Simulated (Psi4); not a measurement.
# ZrO2 (SMILES [O]=[Zr]=[O]) at PBE/def2-TZVP (core potential)

Aim: the vertical singlet–triplet gap of ZrO2 at PBE/def2-TZVP (core potential), from 2 runs. 

Program for the calculation: Psi4 1.11.

### Step 1. Starting point

ZrO2 has 3 atoms, charge 0, and is taken as a singlet. SMILES: `[O]=[Zr]=[O]`. The shape is that of a PBE0-D4/def2-TZVP optimisation.

Bond lengths: O1–Zr2 1.761 Å, Zr2–O3 1.761 Å. Angles: O1–Zr2–O3 107.9°.

### Step 2. Energy and forces at PBE/def2-TZVP (core potential)

Contents of o2zr.in:

```
memory 1.6 GB

molecule {
  O      0.654500     1.252500     0.388400
  Zr     0.348500    -0.481700     0.351800
  O     -1.003000    -0.770800    -0.740100
  symmetry c1
}

set puream true
set e_convergence 1e-09
set d_convergence 1e-08
set scf_type pk
set dft_radial_points 99
set dft_spherical_points 590

e, wfn = gradient('pbe/def2-TZVP', return_wfn=True)
oeprop(wfn, 'LOWDIN_CHARGES', 'WIBERG_LOWDIN_INDICES', 'DIPOLE', title='PBE')
```

Run with:

```sh
$ psi4 -i o2zr.in -o o2zr.out -n 1
```

o2zr.out:

```text
[...]
    !!!  WARNING: ECP capability is in beta. Please check occupations closely.  !!!
[...]
  Running in c1 symmetry.
[...]
  Nuclear repulsion =   69.572827701783453
[...]
  Multiplicity = 1
[...]
  Nalpha       = 14
  Nbeta        = 14
[...]
    Number of basis functions: 102
[...]
   @RKS iter   1:  -196.58268916739769    2.52824e-01   1.50548e-02 DIIS/ADIIS
[...]
   @RKS iter  13:  -197.49236528578891   -7.50333e-12   7.38330e-09 DIIS
[...]
    Orbital Energies [Eh]
    ---------------------
    Doubly Occupied:
       1A    -18.688801     2A    -18.688798     3A     -1.976382
       4A     -1.178154     5A     -1.170732     6A     -1.160227
       7A     -0.739814     8A     -0.725836     9A     -0.272164
      10A     -0.263627    11A     -0.260739    12A     -0.245271
      13A     -0.227795    14A     -0.194607
[...]
  @RKS Final Energy:  -197.49236528578891
   => Energetics <=
    Nuclear Repulsion Energy =             69.5728277017834529
    One-Electron Energy =                -426.1605908585596580
    Two-Electron Energy =                 182.1406466548909293
    DFT Exchange-Correlation Energy =     -23.0452487839036486
    Empirical Dispersion Energy =           0.0000000000000000
    VV10 Nonlocal Energy =                  0.0000000000000000
    Total Energy =                       -197.4923652857889067
[...]
  -Total Gradient:
     Atom            X                  Y                   Z
    ------   -----------------  -----------------  -----------------
       1       -0.000083973389    -0.018784736672     0.000000000783
       2       -0.018693634369     0.018340313667    -0.000000000471
       3        0.018789963092     0.000432261880    -0.000000000312
[...]
 Multipole Moments:
 ------------------------------------------------------------------------------------
     Multipole            Electronic (a.u.)      Nuclear  (a.u.)        Total (a.u.)
 ------------------------------------------------------------------------------------
 L = 1.  Multiply by 2.5417464519 to convert [e a0] to [Debye]
 Dipole X            :         14.1407427          -12.0894938            2.0512488
 Dipole Y            :        -13.8823516           11.8685603           -2.0137913
 Dipole Z            :          0.0000000            0.0000000            0.0000000
 Magnitude           :                                                    2.8745395
[...]
```

Wall time 28 s (1 thread of Intel Xeon Platinum 8259CL at 2.50GHz (Skylake/Cascade Lake), shared host); peak memory 0.62 GiB.

### Step 3. The triplet, same level

Contents of o2zr.json:

```json
{
 "schema_name": "qcschema_input",
 "schema_version": 1,
 "molecule": {
  "schema_name": "qcschema_molecule",
  "schema_version": 2,
  "symbols": ["O", "Zr", "O"],
  "geometry": [1.23682575, 2.36688197, 0.73396963, 0.65856955, -0.91028107, 0.66480565, -1.8953953, -1.4566009, -1.3985863],
  "molecular_charge": 0,
  "molecular_multiplicity": 3,
  "fix_symmetry": "c1"
 },
 "driver": "gradient",
 "model": {
  "method": "pbe",
  "basis": "def2-TZVP"
 },
 "keywords": {
  "reference": "uks",
  "puream": true,
  "e_convergence": 1e-09,
  "d_convergence": 1e-08,
  "scf_type": "pk",
  "dft_radial_points": 99,
  "dft_spherical_points": 590,
  "maxiter": 100,
  "scf_properties": ["MULLIKEN_CHARGES", "DIPOLE", "LOWDIN_CHARGES"]
 }
}
```

Run with:

```sh
$ psi4 --qcschema o2zr.json -n 1 --memory 1600MB
```

stdout:

```text
[...]
    !!!  WARNING: ECP capability is in beta. Please check occupations closely.  !!!
[...]
  Running in c1 symmetry.
[...]
  Nuclear repulsion =   69.572827836937932
[...]
  Multiplicity = 3
[...]
  Nalpha       = 15
  Nbeta        = 13
[...]
    Number of basis functions: 102
[...]
   @UKS iter   1:  -196.97801115826366   -9.99415e-02   1.03532e-02 ADIIS/DIIS
[...]
   @UKS iter  15:  -197.41820622315066   -9.09495e-13   3.21953e-09 DIIS
[...]
   @S^2 Observed:                2.007071365E+00
[...]
    Orbital Energies [Eh]
    ---------------------
    Alpha Occupied:
       1A    -18.782887     2A    -18.782885     3A     -2.014829
       4A     -1.228928     5A     -1.211322     6A     -1.188106
       7A     -0.828559     8A     -0.812651     9A     -0.372195
      10A     -0.330748    11A     -0.323946    12A     -0.309978
      13A     -0.309000    14A     -0.296541    15A     -0.159215
    Alpha Virtual:
      16A     -0.109668    17A     -0.101781    18A     -0.045393
      19A     -0.035305    20A     -0.017668    21A      0.002352
      22A      0.017150    23A      0.037783    24A      0.068446
      25A      0.098181    26A      0.118286    27A      0.121609
[...]
  @UKS Final Energy:  -197.41820622315066
   => Energetics <=
    Nuclear Repulsion Energy =             69.5728278369379325
    One-Electron Energy =                -424.4538357266583262
    Two-Electron Energy =                 180.3858397685370392
    DFT Exchange-Correlation Energy =     -22.9230381019672720
    Empirical Dispersion Energy =           0.0000000000000000
    VV10 Nonlocal Energy =                  0.0000000000000000
    Total Energy =                       -197.4182062231506620
  UHF NO Occupations:
  HONO-2 :   13  A 1.9970207
  HONO-1 :   14  A 1.0000000
[...]
 Multipole Moments:
 ------------------------------------------------------------------------------------
     Multipole            Electronic (a.u.)      Nuclear  (a.u.)        Total (a.u.)
 ------------------------------------------------------------------------------------
 L = 1.  Multiply by 2.5417464519 to convert [e a0] to [Debye]
 Dipole X            :         12.9901905          -12.0894937            0.9006967
 Dipole Y            :        -12.7527897           11.8685603           -0.8842294
 Dipole Z            :         -0.0000000            0.0000000           -0.0000000
 Magnitude           :                                                    1.2621871
[...]
  Mulliken Charges: (a.u.)
   Center  Symbol    Alpha    Beta     Spin     Total
       1     O     4.46723  3.94104  0.52619 -0.40827
       2    ZR     6.06555  5.11790  0.94765  0.81655
       3     O     4.46722  3.94106  0.52616 -0.40828
   Total alpha = 15.00000, Total beta = 13.00000, Total charge = -0.00000
  Lowdin Charges: (a.u.)
   Center  Symbol    Alpha    Beta     Spin     Total
       1     O     4.33953  3.82203  0.51750 -0.16155
       2    ZR     6.32097  5.35593  0.96504  0.32311
       3     O     4.33951  3.82205  0.51746 -0.16155
[...]
  -Total Gradient:
     Atom            X                  Y                   Z
    ------   -----------------  -----------------  -----------------
       1       -0.005092394289    -0.051450813619    -0.000000000533
       2       -0.046250784113     0.045398372182     0.000000001255
       3        0.051353884232     0.006041900589    -0.000000000722
[...]
```

The result, in JSON:

```text
{
 "driver": "gradient",
 "model": {
  "method": "pbe",
  "basis": "def2-TZVP"
 },
 "success": true,
 "return_result": [-0.00509239428868017, -0.05145081361856768, -5.326086762925812e-10, -0.046250784112964294, 0.045398372182497815, 1.2549152650307893e-09, 0.05135388423195558, 0.006041900588792219, -7.223859591092736e-10],
 "properties": {
  "calcinfo_nbasis": 102,
  "calcinfo_nmo": 102,
  "calcinfo_nalpha": 15,
  "calcinfo_nbeta": 13,
  "calcinfo_natom": 3,
  "nuclear_repulsion_energy": 69.57282783693793,
  "return_energy": -197.41820622315066,
  "return_gradient": [-0.00509239428868017, -0.05145081361856768, -5.326086762925812e-10, -0.046250784112964294, 0.045398372182497815, 1.2549152650307893e-09, 0.05135388423195558, 0.006041900588792219, -7.223859591092736e-10],
  "scf_one_electron_energy": -424.4538357266583,
  "scf_two_electron_energy": 180.38583976853704,
  "scf_xc_energy": -22.923038101967272,
  "scf_dipole_moment": [0.9006967187330535, -0.8842294045563488, -3.089525788471687e-08],
  "scf_total_energy": -197.41820622315066,
  "scf_total_gradient": [-0.00509239428868017, -0.05145081361856768, -5.326086762925812e-10, -0.046250784112964294, 0.045398372182497815, 1.2549152650307893e-09, 0.05135388423195558, 0.006041900588792219, -7.223859591092736e-10],
  "scf_iterations": 15
 }
}
```

Run time: 40 s. Hardware: 1 thread of Intel Xeon Platinum 8259CL at 2.50GHz (Skylake/Cascade Lake), shared host; peak memory 0.62 GiB.

### Step 4. What came out

Level: PBE/def2-TZVP (core potential).

| quantity | value |
| --- | --- |
| singlet: total energy | -197.49237 Eh |
| singlet: dipole moment | 7.31 D |
| singlet: HOMO energy | -5.30 eV |
| singlet: LUMO energy | -3.56 eV |
| singlet: HOMO–LUMO gap | 1.74 eV |
| singlet: largest force on an atom | 1.347 eV/Å |
| triplet: total energy | -197.41821 Eh |
| triplet: dipole moment | 3.21 D |
| triplet: HOMO energy (highest over α and β) | -4.33 eV |
| triplet: ⟨S²⟩ | 2.007 |
| triplet: largest force on an atom | 3.333 eV/Å |
| vertical energy of the triplet above the singlet | 2.018 eV |

**Reading.** At this shape the triplet lies 2.02 eV (195 kJ/mol) above the singlet. The largest force (singlet) is 1.35 eV/Å: the shape isn't a stationary point for this species at this level.
